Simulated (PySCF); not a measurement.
# C4H5Ga: the cost of one run

Programs: PySCF 2.14.0, with density-fitted response routines of our own. Each step states its level of theory. These are calculated values for one molecule in the gas phase, unless marked as measured. Atoms count from 0, in the outputs and in this text.

## 1. Starting geometry

10 atoms, charge 0, multiplicity 1; geometry from: GFN2-xTB. The atoms were then displaced at random by about 0.01 Å, so the start is not that level's minimum.

Bonds of the start (Å): C0–C1 1.30, C1–C2 1.40, C2–C3 1.27, C3–Ga4 1.91, C0–H5 1.09, C0–H6 1.09, C1–H7 1.06, Ga4–H8 1.56, Ga4–H9 1.56.

## 2. Relaxing the molecule at PBE0-D3(BJ)/def2-SVP

Job settings and geometry (Å):

```
{"job": {"xc": "PBE0", "basis": "def2-SVP", "d3": "d3bj", "grid": 1, "shake": 0.01, "kind": "geom"}, "charge": 0, "multiplicity": 1}
C     -2.284530     0.806370     0.123070
C     -1.621820    -0.305480     0.211090
C     -0.227330    -0.344590     0.268180
C      1.042920    -0.383840     0.327470
Ga     2.952120    -0.396260     0.392310
H     -1.815230     1.793860     0.084490
H     -3.370640     0.833760     0.071600
H     -2.098600    -1.257260     0.240750
H      3.736290    -1.712950     0.676690
H      3.737250     0.945450     0.212050
```

The run is started by

```sh
OMP_NUM_THREADS=1 python probes_run.py task.json out
```

The driver reads the jobs from task.json and runs them one after another.

**Question.** How long does this first job take on 1 thread of Arm Neoverse V2, shared host, and how much memory does it need?

About 40 s, with a peak of 0.44 GiB.
